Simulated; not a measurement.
# Si60B4 defect cell: levels of theory, part 2 of 4

Aim: for Si60B4 defect cell, compare levels of theory.

DFT LDA, scalar-relativistic, plane waves, PAW, and further levels as typed in the inputs. The steps go on from the part before.

## Step 3: Relaxing cell and atoms: PBE

Against the reference cell of the series, the lattice is replaced; atoms are rattled by 0.01 Å.

input.yaml reads:

```yaml
crystal:
  lattice:
    - [10.9394, 0.0, 0.0]
    - [0.0, 10.9394, 0.0]
    - [0.0, 0.0, 10.9394]
  atoms:
    - { symbol: B, position: [0.0004033379, 0.7496975427, 0.2522220334] }
    - { symbol: B, position: [-0.0002304442, 0.0001001973, 0.5014465886] }
    - { symbol: B, position: [0.4991688462, -0.000540831, 0.0001714932] }
    - { symbol: B, position: [0.374698457, 0.3739096618, 0.6248127169] }
    - { symbol: Si, position: [-0.0003280152, 0.0005516496, -0.001521828] }
    - { symbol: Si, position: [-0.0006400525, 0.2510525175, 0.2516978363] }
    - { symbol: Si, position: [0.2486185901, 0.0005894725, 0.2491035999] }
    - { symbol: Si, position: [0.2492167275, 0.2492029918, -0.0003862259] }
    - { symbol: Si, position: [0.1259108725, 0.1256512435, 0.1250540653] }
    - { symbol: Si, position: [0.1246678877, 0.3750030064, 0.3749031661] }
    - { symbol: Si, position: [0.3757249514, 0.1244226634, 0.3749943371] }
    - { symbol: Si, position: [0.3749076114, 0.3749521837, 0.1252278166] }
    - { symbol: Si, position: [0.0001806864, 0.251220221, 0.7499205847] }
    - { symbol: Si, position: [0.2514274387, -0.0002795885, 0.7495632929] }
    - { symbol: Si, position: [0.2500920875, 0.2503249159, 0.50024646] }
    - { symbol: Si, position: [0.1261810185, 0.1260415041, 0.6254519813] }
    - { symbol: Si, position: [0.124692546, 0.3749080257, 0.8762920252] }
    - { symbol: Si, position: [0.3752022543, 0.123801787, 0.8743696499] }
    - { symbol: Si, position: [-0.0005279204, 0.5010532614, -9.79615e-05] }
    - { symbol: Si, position: [0.2520660244, 0.5006002335, 0.2501140893] }
    - { symbol: Si, position: [0.2496017113, 0.7508886953, -0.0002200405] }
    - { symbol: Si, position: [0.1242466466, 0.6255193454, 0.1250116627] }
    - { symbol: Si, position: [0.1260869524, 0.8749327264, 0.3723858823] }
    - { symbol: Si, position: [0.3757215811, 0.6232835065, 0.3764066184] }
    - { symbol: Si, position: [0.3766649585, 0.8746096391, 0.1239353146] }
    - { symbol: Si, position: [-0.001277103, 0.5007977171, 0.4998152383] }
    - { symbol: Si, position: [-0.0005469769, 0.7497774835, 0.7519091675] }
    - { symbol: Si, position: [0.2503171283, 0.5006816891, 0.7507101921] }
    - { symbol: Si, position: [0.2509309662, 0.7509702099, 0.4993505435] }
    - { symbol: Si, position: [0.124803291, 0.6243045685, 0.6243499066] }
    - { symbol: Si, position: [0.1260434829, 0.8745413317, 0.8749276456] }
    - { symbol: Si, position: [0.3743666688, 0.6244575546, 0.8757205495] }
    - { symbol: Si, position: [0.3745928205, 0.874559281, 0.6254511743] }
    - { symbol: Si, position: [0.5004575089, 0.2507243748, 0.2501561004] }
    - { symbol: Si, position: [0.7483968583, 0.000576171, 0.2504555361] }
    - { symbol: Si, position: [0.750930707, 0.2492262203, 0.0023043381] }
    - { symbol: Si, position: [0.6238734427, 0.1256645275, 0.1250420089] }
    - { symbol: Si, position: [0.6245546989, 0.3757460486, 0.3747427372] }
    - { symbol: Si, position: [0.8728649452, 0.1239329593, 0.3754183576] }
    - { symbol: Si, position: [0.8770457846, 0.3736459411, 0.1249845098] }
    - { symbol: Si, position: [0.5013261546, 0.0005547565, 0.4996566349] }
    - { symbol: Si, position: [0.4987001805, 0.2483718017, 0.7493163192] }
    - { symbol: Si, position: [0.7496632269, -0.0020559794, 0.7484517661] }
    - { symbol: Si, position: [0.7502775732, 0.2496261291, 0.499309989] }
    - { symbol: Si, position: [0.6246274758, 0.1242571578, 0.6258478675] }
    - { symbol: Si, position: [0.6264991262, 0.3768955478, 0.8756488453] }
    - { symbol: Si, position: [0.8756829923, 0.126337455, 0.8765891629] }
    - { symbol: Si, position: [0.8763393832, 0.3761081809, 0.6244198471] }
    - { symbol: Si, position: [0.4985376725, 0.500801829, -8.57748e-05] }
    - { symbol: Si, position: [0.4999491096, 0.7491869566, 0.2488107653] }
    - { symbol: Si, position: [0.7512817583, 0.5004251613, 0.249026425] }
    - { symbol: Si, position: [0.750356894, 0.7502793573, 0.0004770367] }
    - { symbol: Si, position: [0.627041493, 0.6249682779, 0.123830262] }
    - { symbol: Si, position: [0.6250334046, 0.874409148, 0.3755014606] }
    - { symbol: Si, position: [0.8751924625, 0.6253167466, 0.3744816433] }
    - { symbol: Si, position: [0.8753781549, 0.8745335612, 0.1254728407] }
    - { symbol: Si, position: [0.4997248431, 0.4989776346, 0.5004557139] }
    - { symbol: Si, position: [0.4993545406, 0.7513198906, 0.7504049182] }
    - { symbol: Si, position: [0.7504275419, 0.500092642, 0.7499457448] }
    - { symbol: Si, position: [0.7478182553, 0.751117219, 0.4992559811] }
    - { symbol: Si, position: [0.6258741447, 0.6244163203, 0.6248691643] }
    - { symbol: Si, position: [0.624795062, 0.8740506835, 0.8748430361] }
    - { symbol: Si, position: [0.8754354409, 0.6246213885, 0.8738444674] }
    - { symbol: Si, position: [0.8744760082, 0.8752283647, 0.6260486883] }
scf:
  occupations: { method: gaussian, width: 0.1 }
output:
  forces: true
  stress: false
  eigenvalues: true
hamiltonian:
  xc: pbe
relax:
  f_tol: 0.01
  max_steps: 80
  cell: { stress_tol: 0.05, fix: [shape] }
kpoints:
  mp_grid: { grid: [2, 2, 2], shift: [0.5, 0.5, 0.5] }
```

On the command line:

```sh
$ dft run input.yaml --threads 8 --pin off --max-ram 20480MiB --backend cpu --events-out ev --progress --plain --runs-dir out
```

Standard output:

```text
Warning: RAYON_NUM_THREADS=8 ignored (pool sized by the plan → 8); use --threads N
[... 4 set-up lines as earlier in the session ...]
Functional definition: PBE
  parameter kappa = 0.804
  parameter beta = 0.06672455060314922
  exchange = pbe_x(kappa = kappa, mu = beta*pi^2/3)
  correlation = pbe_c(beta = beta)
Crystal: 64 atoms, lattice volume = 1309.123 Å³
Basis set: ecut = 420 eV, 25677 PW (Γ), exchange–correlation on 150×150×150 points (8 copies of the dense FFT grid, shifted against one another)
Bands: 190, of which v1, the nominal top of the filled ones, is band 126 counted from 1 (125 counted from 0)
[... 2 set-up lines as earlier in the session ...]
k-points: 4 of 8 (time reversal used)
[... 7 set-up lines as earlier in the session ...]
Functional: x = pbe(κ = 0.804, μ = 0.2195149727645171), c = pbe(β = 0.06672455060314922)
SCF iter   1: F=—  HF=-38763.357426 eV  |F-HF|=—  |Δ(HF+E_count)|=         —  Δρ=2.83e-3  dr2=2.80e-1  ethr=1.77e-3  ⟨swp⟩=7.0  Hψ=3850  notcnv=0  defer=46
preconditioner: auto → Resta (q_TF=auto, 2.073 Å⁻¹)  ε∞=5.5  [insulator: Δε(μ)=0.343 eV  Ē_g=7.672 eV  σ=0.100 eV  W_gap=0.98  n_scr=202 (ndim 8)  ℏωp=16.3 eV  f_vac=0.000  D(μ)=0.81/eV (n_scr^D=0)  ε∞_Penn≈5.5]
SCF iter   2: F=—  HF=-38763.326877 eV  |F-HF|=—  |Δ(HF+E_count)|=   3.05e-2  Δρ=1.43e-3  dr2=6.32e-2  ethr=1.11e-4  ⟨swp⟩=1.0  Hψ=876  notcnv=0  defer=81
SCF iter   3: F=—  HF=-38763.319717 eV  |F-HF|=—  |Δ(HF+E_count)|=   7.16e-3  Δρ=2.70e-4  dr2=2.01e-3  ethr=2.51e-5  ⟨swp⟩=2.5  Hψ=874  notcnv=0  defer=81
SCF iter   4: F=—  HF=-38763.319960 eV  |F-HF|=—  |Δ(HF+E_count)|=   2.43e-4  Δρ=8.97e-5  dr2=2.69e-4  ethr=7.97e-7  ⟨swp⟩=2.0  Hψ=853  notcnv=0  defer=81
SCF iter   5: F=—  HF=-38763.320081 eV  |F-HF|=—  |Δ(HF+E_count)|=   1.21e-4  Δρ=2.49e-5  dr2=1.11e-5  ethr=1.07e-7  ⟨swp⟩=2.0  Hψ=963  notcnv=0  defer=81
SCF iter   6: F=—  HF=-38763.319287 eV  |F-HF|=—  |Δ(HF+E_count)|=   7.94e-4  Δρ=5.53e-6  dr2=6.07e-7  ethr=4.42e-9  ⟨swp⟩=2.0  Hψ=1051  notcnv=0  defer=81
SCF iter   7: F=-38763.319287 eV  HF=-38763.319287 eV  |F-HF|=4.55e-9  |Δ(HF+E_count)|=   7.10e-7  Δρ=9.57e-7  dr2=2.81e-8  ethr=3.97e-11  ⟨swp⟩=15.0  Hψ=4792  notcnv=0
SCF 1 converged in 7 iterations: F = -38763.319287 eV  dr2 = 2.81e-8
relax step   1: F+E_penalty+E_count = -38763.31928735 eV  Δ(F+E_penalty+E_count) = +0.000e0 eV  max|allowed force component| = 2.305e0 eV/Å  Δτ_max = 0.0000 Å  P = -3.108 GPa  Ω = 1309.123 Å³  fix = [alpha, beta, gamma, b/a, c/a]  reactions: b/a +0.015, c/a -0.002 GPa; alpha +0.134, beta -0.141, gamma +0.103 GPa/rad  (7 SCF iters, dr2 threshold 1.00e-7 eV, accepted)
[... 15 lines left out ...]
relax step   2: F+E_penalty+E_count = -38767.88786419 eV  Δ(F+E_penalty+E_count) = -4.569e0 eV  max|allowed force component| = 1.017e0 eV/Å  Δτ_max = 0.1949 Å  P = -1.100 GPa  Ω = 1258.696 Å³  energy of the carried Pulay correction = +8.150e-3 eV  fix = [alpha, beta, gamma, b/a, c/a]  reactions: b/a -0.020, c/a -0.020 GPa; alpha +0.061, beta -0.069, gamma +0.036 GPa/rad  (7 SCF iters, dr2 threshold 6.40e-6 eV, accepted)
[... 24 lines left out ...]
relax step   4: F+E_penalty+E_count = -38768.89460169 eV  Δ(F+E_penalty+E_count) = -8.635e-2 eV  max|allowed force component| = 1.527e-1 eV/Å  Δτ_max = 0.0688 Å  P = +0.014 GPa  Ω = 1235.266 Å³  energy of the carried Pulay correction = +1.205e-2 eV  fix = [alpha, beta, gamma, b/a, c/a]  reactions: b/a -0.018, c/a -0.029 GPa; alpha +0.049, beta -0.028, gamma +0.090 GPa/rad  (6 SCF iters, dr2 threshold 6.40e-6 eV, accepted)
[... 19 lines left out ...]
relax step   6: F+E_penalty+E_count = -38768.90015081 eV  Δ(F+E_penalty+E_count) = -6.576e-5 eV  max|allowed force component| = 1.466e-3 eV/Å  Δτ_max = 0.0013 Å  P = +0.000 GPa  Ω = 1235.505 Å³  energy of the carried Pulay correction = +1.201e-2 eV  fix = [alpha, beta, gamma, b/a, c/a]  reactions: b/a -0.018, c/a -0.027 GPa; alpha +0.047, beta -0.023, gamma +0.063 GPa/rad  (5 SCF iters, dr2 threshold 6.54e-9 eV, accepted)
[... 9 lines left out ...]
relax step   7: F+E_penalty+E_count = -38768.89136766 eV  Δ(F+E_penalty+E_count) = +8.783e-3 eV  max|allowed force component| = 1.458e-3 eV/Å  Δτ_max = 0.0000 Å  P = -0.013 GPa  Ω = 1235.505 Å³  fix = [alpha, beta, gamma, b/a, c/a]  reactions: b/a -0.018, c/a -0.027 GPa; alpha +0.047, beta -0.023, gamma +0.063 GPa/rad  stress off target by 1.28e-2 GPa on what of the cell is left free  SCF on the basis re-selected at this cell (its energy is not comparable with the rows above)  (5 SCF iters)
[... 1 line left out ...]
SCF converged after 5 iterations
Free energy (F): -38768.891368 eV
Harris-Foulkes:  -38768.891368 eV  (|F-HF|=2.91e-11)
Internal energy: -38768.890599 eV  (E = F + TS)
E sigma→0 (E₀):  -38768.890983 eV
Entropy (-TS):   -0.000769 eV (-0.012 meV/atom)
Fermi energy:    5.914519 eV
--- Per-component energies (eV) ---
  E_band       = 302.198728
  E_kinetic    = 2590.326396
  E_local      = -1743.313630  (includes V_loc(G=0)·N_el)
  E_nonlocal   = 1601.553615
  E_hartree    = 477.951256
  E_xc         = -3431.083768
  E_vxc        = -2945.547909  (∫ρ·V_xc dr)
  E_paw        = -31078.694358  (= ΣΔE_a)
  E_vpaw       = -156.722718  (= ΣTr[D̂ρ^β])
  E_aug_tail   = 0.000355  (compensation charges beyond the density's cutoff)
  E_ewald      = -7185.630464
  E_smearing   = -0.000769  (= −TS)
  E_closure    = -0.000000  (closes the sum)
  Σ components = -38768.891368   (vs F -38768.891368, Δ=0.00e0)
--- Forces (eV/Å), atoms counted from 1 ---
  atom   1  B      0.00119038     0.00121116     0.00145797
  atom   2  B      0.00049648    -0.00050344     0.00001658
  atom   3  B     -0.00037433     0.00004757     0.00025855
  atom   4  B      0.00042396     0.00014254    -0.00108653
  atom   5  Si    -0.00007889     0.00042469     0.00053884
  atom   6  Si     0.00019271     0.00006820     0.00005435
  atom   7  Si    -0.00050661    -0.00009319    -0.00018952
  atom   8  Si    -0.00056891     0.00005923    -0.00018329
  atom   9  Si    -0.00032798     0.00029644    -0.00070181
  atom  10  Si     0.00027870    -0.00017837    -0.00034796
  atom  11  Si     0.00005782    -0.00014801     0.00013292
  atom  12  Si     0.00005831     0.00044162     0.00008474
  atom  13  Si     0.00017651    -0.00002026     0.00073430
  atom  14  Si    -0.00049120     0.00003422     0.00018821
  atom  15  Si    -0.00051608    -0.00019804    -0.00042507
  atom  16  Si     0.00005127     0.00034553     0.00004645
  atom  17  Si    -0.00060790    -0.00023394    -0.00021905
  atom  18  Si    -0.00002287     0.00000775    -0.00039504
  atom  19  Si     0.00012875    -0.00071080     0.00053670
  atom  20  Si    -0.00024194    -0.00052749    -0.00025717
  atom  21  Si     0.00020104    -0.00001364    -0.00013193
  atom  22  Si     0.00020193    -0.00024129    -0.00068587
  atom  23  Si    -0.00064050    -0.00086908    -0.00033058
  atom  24  Si    -0.00036034    -0.00049555    -0.00047388
  atom  25  Si    -0.00000469    -0.00031779    -0.00002622
  atom  26  Si    -0.00039691     0.00031855     0.00049989
  atom  27  Si     0.00044972     0.00036893    -0.00017773
  atom  28  Si     0.00014111     0.00044018     0.00001456
  atom  29  Si    -0.00104958     0.00004659    -0.00016018
  atom  30  Si    -0.00040029    -0.00032285     0.00004054
  atom  31  Si     0.00009081    -0.00026424    -0.00046242
  atom  32  Si    -0.00005657     0.00063684     0.00024575
  atom  33  Si     0.00019088     0.00073687    -0.00033583
  atom  34  Si     0.00019318     0.00054407     0.00038499
  atom  35  Si    -0.00025163    -0.00012797     0.00007671
  atom  36  Si    -0.00009013     0.00036146     0.00002828
  atom  37  Si     0.00025617    -0.00042345     0.00021084
  atom  38  Si    -0.00030948    -0.00050833    -0.00010743
  atom  39  Si     0.00009458    -0.00040014    -0.00009488
  atom  40  Si     0.00019983     0.00021150    -0.00069053
  atom  41  Si    -0.00013024    -0.00044176     0.00044817
  atom  42  Si     0.00050940    -0.00021268     0.00028387
  atom  43  Si    -0.00015551     0.00012132    -0.00000852
  atom  44  Si    -0.00043643     0.00046100     0.00003237
  atom  45  Si     0.00026506     0.00005339     0.00028866
  atom  46  Si     0.00067226    -0.00018379    -0.00022729
  atom  47  Si     0.00000427     0.00003371    -0.00056831
  atom  48  Si     0.00044847    -0.00018753    -0.00027388
  atom  49  Si    -0.00010127     0.00006613     0.00028062
  atom  50  Si     0.00081201     0.00082401     0.00053909
  atom  51  Si    -0.00042326     0.00007849     0.00048759
  atom  52  Si    -0.00044670    -0.00005298     0.00008336
  atom  53  Si     0.00012723    -0.00008036    -0.00068358
  atom  54  Si    -0.00009916    -0.00018026    -0.00059911
  atom  55  Si     0.00048020     0.00043868     0.00037524
  atom  56  Si     0.00033496     0.00054289     0.00042072
  atom  57  Si     0.00024211     0.00004505     0.00040636
  atom  58  Si     0.00061415    -0.00002177     0.00051407
  atom  59  Si    -0.00043771    -0.00007789     0.00036403
  atom  60  Si    -0.00019014     0.00014477    -0.00013061
  atom  61  Si    -0.00011701    -0.00043129     0.00002326
  atom  62  Si    -0.00012957    -0.00064425     0.00030616
  atom  63  Si    -0.00017003    -0.00020860     0.00002529
  atom  64  Si     0.00055014    -0.00023355    -0.00045561
  max |Σ_I F_I| component: 1.18e-6 eV/Å
--- Stress (GPa, compression-positive) ---
        0.031702      -0.062549       0.022599
       -0.062549      -0.030731      -0.047408
        0.022599      -0.047408      -0.039320
  P = ⅓ Tr σ = -0.0128 GPa (-0.128 kbar)
--- Band table (eV) ---
[... 4 lines left out ...]
--- Relaxed structure (6 steps of the walk, 6 accepted, 1 SCFs on fresh bases) ---
  F+E_penalty+E_count = -38768.89136766 eV   max|allowed force component| = 1.458e-3 eV/Å   (the final SCF, on the basis selected at the relaxed cell)
  cell:  # Å, volume = 1235.5048 Å³
    - [10.730372980904855, 8.174964594239513e-113, 1.4864895767048368e-144]
    - [8.174964594239513e-113, 10.730372980904855, -1.09924617346616e-146]
    - [1.4864895767048368e-144, -1.09924617346616e-146, 10.730372980904855]
  atoms:
    - { symbol: B, position: [0.0009217912546775881, 0.7554174297693651, 0.25492772538059] }
    - { symbol: B, position: [0.002687266000630692, -0.003184358520032914, 0.49537354861451166] }
    - { symbol: B, position: [0.49979107242909043, 0.0017716598459930058, -0.0022197583827321494] }
    - { symbol: B, position: [0.37335767064648695, 0.37035107069172246, 0.626470920473852] }
    - { symbol: Si, position: [-0.0017641458238180916, -0.004263426993587194, 0.004434352673831949] }
    - { symbol: Si, position: [-7.944039929304384e-6, 0.24625293832260275, 0.2558518550504305] }
    - { symbol: Si, position: [0.24771321973548693, -0.006098984653747466, 0.25259915865527116] }
    - { symbol: Si, position: [0.25416254810241173, 0.24590537338174076, -0.003170389374350282] }
    - { symbol: Si, position: [0.12663577827596426, 0.12432582350216484, 0.12602513136170332] }
    - { symbol: Si, position: [0.129492757115343, 0.372996431288765, 0.37952229365743484] }
    - { symbol: Si, position: [0.3703424272838207, 0.12762093049702483, 0.37724455879790686] }
    - { symbol: Si, position: [0.37271105750527245, 0.37620376671118244, 0.1261025761326631] }
    - { symbol: Si, position: [0.003620996047759814, 0.2451466798165411, 0.745177960505028] }
    - { symbol: Si, position: [0.2498007604860603, 0.004970667907341075, 0.7494613721346289] }
    - { symbol: Si, position: [0.2597859801796576, 0.2589536461007788, 0.5163014409629345] }
    - { symbol: Si, position: [0.11596435050679565, 0.11158192310576329, 0.6073139657819289] }
    - { symbol: Si, position: [0.12924797702159033, 0.3754010969356981, 0.8716951341738655] }
    - { symbol: Si, position: [0.38975904524537863, 0.11433066618141458, 0.8832029130949937] }
    - { symbol: Si, position: [0.003720197815211807, 0.5050136395451067, 0.00365192480584255] }
    - { symbol: Si, position: [0.24492469948396262, 0.5051983035474217, 0.2495372919745201] }
    - { symbol: Si, position: [0.2504209592725075, 0.7512006085744055, 0.0050715220196948865] }
    - { symbol: Si, position: [0.11148809192384952, 0.6447278787069258, 0.14193859880722262] }
    - { symbol: Si, position: [0.09933729044124341, 0.8758130985047716, 0.37344728411270894] }
    - { symbol: Si, position: [0.3749861227563627, 0.6235619064759497, 0.3789251382816966] }
    - { symbol: Si, position: [0.38696072221989425, 0.8905376825721432, 0.1111556788791428] }
    - { symbol: Si, position: [-0.0005626245970532424, 0.5046958509255667, 0.4956269125705429] }
    - { symbol: Si, position: [0.0005024433444791233, 0.7525110346559842, 0.7448220504946798] }
    - { symbol: Si, position: [0.2645799365852, 0.48440497440879954, 0.7358876264470106] }
    - { symbol: Si, position: [0.24236177586124447, 0.7545130551211701, 0.49431374636412817] }
    - { symbol: Si, position: [0.13027686374840247, 0.6212867926787472, 0.626104490251439] }
    - { symbol: Si, position: [0.1264691976396288, 0.8751566866919263, 0.8747064050319715] }
    - { symbol: Si, position: [0.3706886211114511, 0.6223083464890862, 0.8724565172566543] }
    - { symbol: Si, position: [0.37240003580086417, 0.8740143924474904, 0.6246131851007387] }
    - { symbol: Si, position: [0.5018277507869418, 0.2457221471884859, 0.24684846850790018] }
    - { symbol: Si, position: [0.7534730854602663, -0.00023219643385769909, 0.24755838782866812] }
    - { symbol: Si, position: [0.7445643184369249, 0.24634816084574915, 0.00035838304276030874] }
    - { symbol: Si, position: [0.6131802186226133, 0.10879306008989574, 0.11190909962949704] }
    - { symbol: Si, position: [0.6237524190496792, 0.37451812792046846, 0.3778739741934522] }
    - { symbol: Si, position: [0.8881912649448722, 0.10834002328982598, 0.3871190229731988] }
    - { symbol: Si, position: [0.8739241294110053, 0.3730623509640017, 0.1264350951187116] }
    - { symbol: Si, position: [0.4999519067274955, 0.0009554044441337003, 0.499921562831503] }
    - { symbol: Si, position: [0.4834665243830862, 0.2592831622017344, 0.7397523212261342] }
    - { symbol: Si, position: [0.7489909245739362, -0.0024753109705467763, 0.7489494266612938] }
    - { symbol: Si, position: [0.7538004492909273, 0.24482070844025686, 0.4975734039816341] }
    - { symbol: Si, position: [0.6223298417563389, 0.12917953474851518, 0.6280004124327637] }
    - { symbol: Si, position: [0.6206292971935313, 0.3718541609391699, 0.8705465284772352] }
    - { symbol: Si, position: [0.8748792178002827, 0.12352807630772786, 0.8753070671118682] }
    - { symbol: Si, position: [0.875831024702045, 0.3756785616864743, 0.6230769854300023] }
    - { symbol: Si, position: [0.5000633132852761, 0.5004078914949848, -0.0007363928692908467] }
    - { symbol: Si, position: [0.4968566543252887, 0.752775446305926, 0.24746785615055075] }
    - { symbol: Si, position: [0.7529359913870314, 0.5039341884358679, 0.25459469924356887] }
    - { symbol: Si, position: [0.7506374263271964, 0.7573676534057272, 0.0030593710800845358] }
    - { symbol: Si, position: [0.6264165404744148, 0.6261606274832805, 0.12546167176888612] }
    - { symbol: Si, position: [0.626906088839471, 0.8748065495215073, 0.37395771887078705] }
    - { symbol: Si, position: [0.8895196216665915, 0.6413756618282919, 0.361197341709918] }
    - { symbol: Si, position: [0.8883134445468089, 0.8612089892015428, 0.14142523411542918] }
    - { symbol: Si, position: [0.4854037959684205, 0.48403565363321804, 0.5148102146868114] }
    - { symbol: Si, position: [0.5018853520078671, 0.7532609596246135, 0.7548826307858736] }
    - { symbol: Si, position: [0.7493812090992868, 0.5003978918102889, 0.7503214607066426] }
    - { symbol: Si, position: [0.7559446088696364, 0.7504809930338457, 0.49872070200029317] }
    - { symbol: Si, position: [0.6225984829166054, 0.624153705139351, 0.622944890005367] }
    - { symbol: Si, position: [0.6139932991886771, 0.8899761343813384, 0.889350719103173] }
    - { symbol: Si, position: [0.8741377906923414, 0.6291163897233396, 0.8750884105108546] }
    - { symbol: Si, position: [0.8883389431852102, 0.8894805885786133, 0.6105161697919395] }
```

Run time: 2.3 min. Hardware: 8 threads of Intel Xeon Platinum 8375C at 2.90GHz (Ice Lake), shared host; peak memory 4.5 GiB.

Relaxation path:

```
step  energy from step 1 (eV/cell)  largest force component (eV/Å)  pressure (GPa)  volume (Å³)
   1                        0.0000                          2.3046           -3.11      1309.12
   2                       -4.5686                          1.0165           -1.10      1258.70
   3                       -5.4890                          0.4239           -0.74      1247.03
   4                       -5.5753                          0.1527            0.01      1235.27
   5                       -5.5808                          0.0102            0.00      1235.55
   6                       -5.5809                          0.0015            0.00      1235.50
   7                       -5.5721                          0.0015           -0.01      1235.50
```

Step 1 is the start. Step 7 repeats the geometry before it on a plane-wave basis chosen anew for that cell, so its energy need not be comparable with the rows above.

|  | before | after | change |
| --- | --- | --- | --- |
| a (Å) | 10.939 | 10.730 | -1.9 % |
| b (Å) | 10.939 | 10.730 | -1.9 % |
| c (Å) | 10.939 | 10.730 | -1.9 % |
| volume (Å³/atom) | 20.46 | 19.30 | -5.6 % |
| shortest distance (Å) | 2.336 | 2.056 | -12.0 % |
| space group (0.01 Å) | P1 | P1 | same |

(Part 2 of 4 ends here.)
